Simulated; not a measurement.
**r2SCAN/def2-TZVPP run of CH3F (fluoromethane)**

Aim: the electronic atomisation energy of CH3F (fluoromethane) at r2SCAN/def2-TZVPP, from 4 runs. 

The results are computed with an electronic-structure code.

45 further runs of the same task are left out: 45 set aside as unsound or not needed.

## (1) Starting point

The species is CH3F (5 atoms), meant as a singlet with charge 0. As SMILES, `CF`. The coordinates come from a PBE0-D4/def2-TZVP relaxation.

Bond lengths: C1–F2 1.376 Å, C1–H3 1.092 Å, C1–H4 1.092 Å, C1–H5 1.092 Å. Angles: F2–C1–H3 109.1°, F2–C1–H4 109.1°, F2–C1–H5 109.1°, H3–C1–H4 109.9°, H3–C1–H5 109.9°, H4–C1–H5 109.9°.

## (2) The energy at r2SCAN/def2-TZVPP

File run.yaml:

```yaml
crystal:
  periodic: [false, false, false]
  atoms:
    - {symbol: C, position_ang: [-0.050700, 0.032900, 0.007800]}
    - {symbol: F, position_ang: [1.094100, -0.710500, -0.168600]}
    - {symbol: H, position_ang: [-0.918700, -0.626900, -0.058000]}
    - {symbol: H, position_ang: [-0.104800, 0.796000, -0.772000]}
    - {symbol: H, position_ang: [-0.019800, 0.508500, 0.990700]}
basis:
  gaussian:
    orbitals: def2-TZVPP
hamiltonian:
  xc: {name: r2SCAN}
accuracy: high
output: {orbitals: {seedname: orbitals}}
```

Launch:

```sh
$ dft run run.yaml --threads 1 --pin off --max-ram 3480MiB --events-out events.jsonl --progress --plain --runs-dir runs
```

Standard output:

```text
Warning: RAYON_NUM_THREADS=1 ignored (pool sized by the plan → 1); use --threads N
Functional definition: r2SCAN
  name "r2SCAN"
  parameter k0 = 0.174
  parameter k1 = 0.065
  parameter a1 = 4.9479
  exchange = r2scan_x(k0 = k0, k1 = k1, a1 = a1)
  correlation = r2scan_c
1796 factors; integrals over basis functions are off by at most 3.2e-9 eV
mean field evaluation 1: about -3799.3446 eV, gradient 3.7e1 eV
mean field evaluation 2: about -3798.6019 eV, gradient 4.1e1 eV
mean field evaluation 4: about -3802.3001 eV, gradient 1.4e0 eV
mean field evaluation 8: about -3802.3048 eV, gradient 3.5e-3 eV
mean field evaluation 16: about -3802.3048 eV, gradient 3.0e-8 eV
mean field -3802.30482868 eV, -139.7321251591 hartree, gradient 4.6e-8 eV, S^2 0.000000; 0 other end points of the search recorded, 0 dependent functions left out
reference -3802.30482930 eV, -139.7321251818 hartree; 9, 9 occupied and 95, 95 virtual orbitals, 1796 factors
Total energy: -3802.30482930 eV, -139.7321251818 hartree
```

Run time: 5.7 s. Hardware: 1 thread of Arm Neoverse V1, shared host; peak memory 0.24 GiB.

## (3) The C atom, same level

File molecule.yaml:

```yaml
crystal:
  periodic: [false, false, false]
  atoms:
    - symbol: C
      position_ang: [0.000000, 0.000000, 0.000000]
basis:
  gaussian: {orbitals: def2-TZVPP}
magnetization: {spin_polarized: true, initial_magnetization: 2}
hamiltonian: {xc: {name: r2SCAN}}
accuracy: high
```

Run the same way, it converges to -37.83292 Eh (log not shown).

## (4) The F atom

File run.yaml:

```yaml
crystal:
  periodic: [false, false, false]
  atoms:
    - symbol: F
      position_ang: [0.000000, 0.000000, 0.000000]
basis:
  gaussian:
    orbitals: def2-TZVPP
magnetization:
  spin_polarized: true
  initial_magnetization: 1
hamiltonian:
  xc: {name: r2SCAN}
accuracy: high
```

Run the same way, it converges to -99.72763 Eh (log not shown).

## (5) The H atom

File job.yaml:

```yaml
crystal:
  periodic: [false, false, false]
  atoms:
    - {symbol: H, position_ang: [0.000000, 0.000000, 0.000000]}
basis:
  gaussian:
    orbitals: def2-TZVPP
magnetization:
  spin_polarized: true
  initial_magnetization: 1
hamiltonian:
  xc: r2scan
accuracy: high
```

Run the same way, it converges to -0.49993 Eh (log not shown).

## (6) Outcome

At r2SCAN/def2-TZVPP:

| quantity | value |
| --- | --- |
| molecule: total energy | -139.73213 Eh |
| molecule: HOMO energy | -8.37 eV |
| molecule: LUMO energy | 1.62 eV |
| molecule: HOMO–LUMO gap | 9.99 eV |
| C atom: total energy | -37.83292 Eh |
| C atom: ⟨S²⟩ | 2.006 |
| F atom: total energy | -99.72763 Eh |
| F atom: ⟨S²⟩ | 0.752 |
| H atom: total energy | -0.49993 Eh |
| H atom: ⟨S²⟩ | 0.750 |
| electronic atomisation energy | 18.280 eV |

Taking the molecule apart into free atoms costs 18.28 eV (1764 kJ/mol), before zero-point energy and without spin-orbit coupling.
